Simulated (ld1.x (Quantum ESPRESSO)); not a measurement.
# Pseudopotential generation for ytterbium: ultrasoft, PBEsol

Do these settings give a usable potential? It is generated, then checked for transferability, scattering, ghosts and hardness.

Program: ld1.x (Quantum ESPRESSO) 7.5. Reference atom: PBEsol, scalar-relativistic, spherical and spin-unpolarised. All values are calculated.

### 1 The design

Typed settings, in words:

```
element                 : ytterbium (Yb, Z = 70)
type                    : ultrasoft
frozen core             : [Kr] 4d10
valence charge          : 24
reference configuration : 4f14 5s2 5p6 5d0 6s0 6p0 (charge +2)
partial waves           : 5s (bound): rcut 1.85, rcutus 2.00 bohr; 6s (bound, empty): rcut 1.85, rcutus 2.00 bohr; 5p (bound): rcut 1.85, rcutus 2.15 bohr; 6p (bound, empty): rcut 1.85, rcutus 2.15 bohr; 5d (bound, empty): rcut 1.85, rcutus 2.20 bohr; 5d channel at -0.4 Ry: rcut 1.85, rcutus 2.20 bohr; 4f (bound): rcut 0.90, rcutus 1.05 bohr; 4f channel at 0.05 Ry: rcut 0.90, rcutus 1.05 bohr
local potential         : all-electron potential smoothed inside 1.65 bohr (lloc = -1)
core correction         : Bessel-smoothed model core inside 0.75 bohr
augmentation charge     : PSQ, inside the norm-conserving radii
```

The outer shells as boxes (Hund's rule for the drawing; the calculation is spin-unpolarised):

```
[Kr] core
4d [↑↓][↑↓][↑↓][↑↓][↑↓]
4f [↑↓][↑↓][↑↓][↑↓][↑↓][↑↓][↑↓]
5s [↑↓]
5p [↑↓][↑↓][↑↓]
5d [  ][  ][  ][  ][  ]
6s [  ]
6p [  ][  ][  ]
```

### 2 The generation run

Yb.in

```
 &input
   title='Yb', zed=70., rel=1, dft='PBESOL', iswitch=3,
   config='[Xe] 4f14 5d0 6s0 6p0',
   nld=4, rlderiv=2.40, eminld=-7.0, emaxld=5.0, deld=0.02
 /
 &inputp
   pseudotype=3, tm=.true., lloc=-1, rcloc=1.65,
   nlcc=.true., new_core_ps=.true., rcore=0.75,
   which_augfun='PSQ', rmatch_augfun_nc=.true.,
   file_pseudopw='Yb.UPF', file_wfcaegen='ae.wfc', file_wfcncgen='nc.wfc', file_beta='beta', file_chi='chi', file_wfcusgen='us.wfc'
 /
8
5S  1  0   2.00   0.00  1.85  2.00  0.0
6S  2  0   0.00   0.00  1.85  2.00  0.0
5P  2  1   6.00   0.00  1.85  2.15  0.0
6P  3  1   0.00   0.00  1.85  2.15  0.0
5D  3  2   0.00   0.00  1.85  2.20  0.0
5D  3  2   0.00  -0.40  1.85  2.20  0.0
4F  4  3  14.00   0.00  0.90  1.05  0.0
4F  4  3   0.00   0.05  0.90  1.05  0.0
 &test
   configts(1)='4f14 5s2 5p6 5d0 6s0 6p0'
 /
```

Launch:

```sh
ld1.x < Yb.in > Yb.out
```

The output, Yb.out (without the banner and most projector matrices):

```text
     Program LD1 v.7.5
     --------------------------- All-electron run ----------------------------

     Yb
     scalar relativistic calculation

     atomic number is 70.00
     dft =PBESOL   lsd =0 sic =0 latt =0  beta=0.20 tr2=1.0E-14
     Exchange-correlation= PBESOL
                           (   1   4  10   8   0   0   0)
     mesh =1269 r(mesh) =  99.63413 a.u. xmin = -7.00 dx = 0.01250
     1 Ry =  13.60569312 eV, c = 137.03599908

     n l     nl                  e(Ry)          e(Ha)          e(eV)
     1 0     1S 1( 2.00)     -4500.8211     -2250.4106    -61236.7907
     2 0     2S 1( 2.00)      -763.4606      -381.7303    -10387.4113
     2 1     2P 1( 6.00)      -673.0285      -336.5142     -9157.0187
     3 0     3S 1( 2.00)      -172.8894       -86.4447     -2352.2795
     3 1     3P 1( 6.00)      -145.6350       -72.8175     -1981.4650
     4 0     4S 1( 2.00)       -34.8500       -17.4250      -474.1582
     4 1     4P 1( 6.00)       -25.9053       -12.9527      -352.4598
     3 2     3D 1(10.00)      -112.4545       -56.2273     -1530.0214
     5 0     5S 1( 2.00)        -5.1279        -2.5640       -69.7693
     5 1     5P 1( 6.00)        -3.1008        -1.5504       -42.1886
     4 2     4D 1(10.00)       -14.1390        -7.0695      -192.3707
     4 3     4F 1(14.00)        -1.2981        -0.6490       -17.6615
     5 2     5D 1( 0.00)        -0.9778        -0.4889       -13.3036
     6 0     6S 1( 0.00)        -1.1069        -0.5534       -15.0600
     6 1     6P 1( 0.00)        -0.7559        -0.3780       -10.2849

     final scf error:  6.6E-15 reached in  31 iterations

     Etot =  -28109.503842 Ry,  -14054.751921 Ha, -382449.283115 eV

     Ekin =   30634.787932 Ry,   15317.393966 Ha,  416807.523495 eV
     Encl =  -69135.678975 Ry,  -34567.839487 Ha, -940638.831977 eV
     Eh   =   10967.606887 Ry,    5483.803444 Ha,  149221.893602 eV
     Exc  =    -576.219687 Ry,    -288.109844 Ha,   -7839.868235 eV

     normalization and overlap integrals

     s(1S/1S) =  1.000000  <r> =   0.0197  <r2> =    0.0005  r(max) =   0.0123
     s(2S/2S) =  1.000000  <r> =   0.0833  <r2> =    0.0082  r(max) =   0.0708
     s(2P/2P) =  1.000000  <r> =   0.0742  <r2> =    0.0067  r(max) =   0.0572
     s(3S/3S) =  1.000000  <r> =   0.2168  <r2> =    0.0537  r(max) =   0.1997
     s(3P/3P) =  1.000000  <r> =   0.2163  <r2> =    0.0542  r(max) =   0.1972
     s(4S/4S) =  1.000000  <r> =   0.4880  <r2> =    0.2690  r(max) =   0.4557
     s(4P/4P) =  1.000000  <r> =   0.5185  <r2> =    0.3060  r(max) =   0.4790
     s(3D/3D) =  1.000000  <r> =   0.1961  <r2> =    0.0451  r(max) =   0.1595
     s(5S/5S) =  1.000000  <r> =   1.2071  <r2> =    1.6425  r(max) =   1.0661
     s(5P/5P) =  1.000000  <r> =   1.4392  <r2> =    2.3590  r(max) =   1.2386
     s(4D/4D) =  1.000000  <r> =   0.5603  <r2> =    0.3648  r(max) =   0.4912
     s(4F/4F) =  1.000000  <r> =   0.7797  <r2> =    0.8332  r(max) =   0.4851
     s(5D/5D) =  1.000000  <r> =   2.4070  <r2> =    6.8577  r(max) =   1.8478
     s(6S/6S) =  1.000000  <r> =   3.2312  <r2> =   11.6955  r(max) =   2.8980
     s(6P/6P) =  1.000000  <r> =   4.0603  <r2> =   18.4931  r(max) =   3.6292

     ------------------------ End of All-electron run ------------------------

     --------------------- Generating US pseudopotential ---------------------

      Generating local potential from pseudized AE potential:
      Matching radius rcloc =   1.6500

      Local pseudo, rcloc= 1.651 Estimated cut-off energy=     8.75 Ry

      Computing core charge for nlcc:

       r > 0.75 : true rho core
      Core charge pseudized with two Bessel functions
      Integrated core pseudo-charge :  25.49
      Wfc-us  5S rcutus= 2.017  Estimated cut-off energy=    13.65 Ry
      Wfc-us  6S rcutus= 2.017  Estimated cut-off energy=    27.84 Ry
      Wfc-us  5P rcutus= 2.174  Estimated cut-off energy=    17.88 Ry
      Wfc-us  6P rcutus= 2.174  Estimated cut-off energy=    32.98 Ry
      Wfc-us  5D rcutus= 2.174  Estimated cut-off energy=    23.84 Ry
      Wfc-us  5D rcutus= 2.174  Estimated cut-off energy=    25.46 Ry
      Wfc-us  4F rcutus= 1.053  Estimated cut-off energy=   142.53 Ry
      Wfc-us  4F rcutus= 1.053  Estimated cut-off energy=   159.83 Ry

     Q pseudized with Bessel functions
     Expected ecutrho=     722.8339 due to l1=  3   l2=  3

     ------------------- End of pseudopotential generation -------------------

     [... the all-electron block is printed once more ...]


     Computing logarithmic derivative in   2.38757
     Computing logarithmic derivative in   2.38757
     Computing the partial wave expansion
     R is outside the sphere for l=    0 j= 0.00
     R is outside the sphere for l=    0 j= 0.00
     R is outside the sphere for l=    1 j= 0.00
     R is outside the sphere for l=    1 j= 0.00
     R is outside the sphere for l=    2 j= 0.00
     R is outside the sphere for l=    2 j= 0.00
     R is outside the sphere for l=    3 j= 0.00
     R is outside the sphere for l=    3 j= 0.00

     ---------------------- Testing the pseudopotential ----------------------

     Yb
     scalar relativistic calculation

     atomic number is 70.00   valence charge is 24.00
     dft =PBESOL   lsd =0 sic =0 latt =0  beta=0.20 tr2=1.0E-14
     mesh =1269 r(mesh) =  99.63413 xmin = -7.00 dx = 0.01250

     n l     nl             e AE (Ry)        e PS (Ry)    De AE-PS (Ry)
     4 3     4F   1(14.00)       -1.29810       -1.29810        0.00000
     1 0     5S   1( 2.00)       -5.12795       -5.12795       -0.00000
     2 1     5P   1( 6.00)       -3.10080       -3.10080       -0.00000
     3 2     5D   1( 0.00)       -0.97780       -0.97780        0.00000
     2 0     6S   1( 0.00)       -1.10689       -1.10689       -0.00000
     3 1     6P   1( 0.00)       -0.75592       -0.75592       -0.00000

     eps = 5.8E-15  iter =  7

     Etot =  -28109.503842 Ry,  -14054.751921 Ha, -382449.283115 eV
     Etotps =  -601.439525 Ry,    -300.719762 Ha,   -8183.001603 eV

     Ekin =     178.975086 Ry,      89.487543 Ha,    2435.080092 eV
     Encl =   -1082.469831 Ry,    -541.234915 Ha,  -14727.752330 eV
     Ehrt =     458.243595 Ry,     229.121797 Ha,    6234.721728 eV
     Ecxc =    -171.477772 Ry,     -85.738886 Ha,   -2333.073938 eV
     (Ecc =    -103.175338 Ry,     -51.587669 Ha,   -1403.771993 eV)
     Epseu=      15.289397 Ry,       7.644699 Ha,     208.022845 eV

     ---------------------- End of pseudopotential test ----------------------
```

Run time: 4.1 s. Hardware: 1 thread of Intel Xeon 6975P-C, shared host. This counts the later configuration tests of the new file too.

All-electron and pseudo partial waves u(r) = r·R(r), from the program's wave files:

| r (bohr) | 6p AE | 6p PS | 6s AE | 6s PS |
| --- | --- | --- | --- | --- |
| 0.110 | 0.0606 | 0.0179 | 0.0542 | 0.1880 |
| 0.220 | 0.0459 | 0.0689 | 0.0552 | 0.3613 |
| 0.330 | -0.1244 | 0.1457 | -0.1669 | 0.5067 |
| 0.440 | -0.1540 | 0.2371 | -0.1709 | 0.6140 |
| 0.550 | -0.0675 | 0.3302 | -0.0238 | 0.6770 |
| 0.660 | 0.0540 | 0.4122 | 0.1429 | 0.6940 |
| 0.770 | 0.1616 | 0.4724 | 0.2626 | 0.6673 |
| 0.880 | 0.2361 | 0.5036 | 0.3188 | 0.6030 |
| 0.990 | 0.2751 | 0.5029 | 0.3181 | 0.5097 |
| 1.100 | 0.2826 | 0.4716 | 0.2744 | 0.3971 |
| 1.210 | 0.2649 | 0.4147 | 0.2017 | 0.2746 |
| 1.320 | 0.2285 | 0.3395 | 0.1121 | 0.1507 |
| 1.430 | 0.1788 | 0.2542 | 0.0147 | 0.0317 |
| 1.540 | 0.1207 | 0.1661 | -0.0836 | -0.0785 |
| 1.650 | 0.0576 | 0.0810 | -0.1783 | -0.1781 |
| 1.760 | -0.0074 | 0.0021 | -0.2662 | -0.2670 |
| 1.870 | -0.0723 | -0.0697 | -0.3454 | -0.3458 |
| 1.980 | -0.1354 | -0.1351 | -0.4150 | -0.4150 |
| 2.090 | -0.1955 | -0.1955 | -0.4746 | -0.4746 |
| 2.200 | -0.2518 | -0.2518 | -0.5244 | -0.5244 |
| 2.310 | -0.3037 | -0.3037 | -0.5646 | -0.5646 |
| 2.420 | -0.3510 | -0.3510 | -0.5960 | -0.5960 |
| 2.530 | -0.3935 | -0.3935 | -0.6194 | -0.6194 |
| 2.640 | -0.4312 | -0.4312 | -0.6353 | -0.6353 |
| 2.750 | -0.4641 | -0.4641 | -0.6448 | -0.6448 |
| 2.860 | -0.4923 | -0.4923 | -0.6485 | -0.6485 |

(Continued in part 2 of 2.)
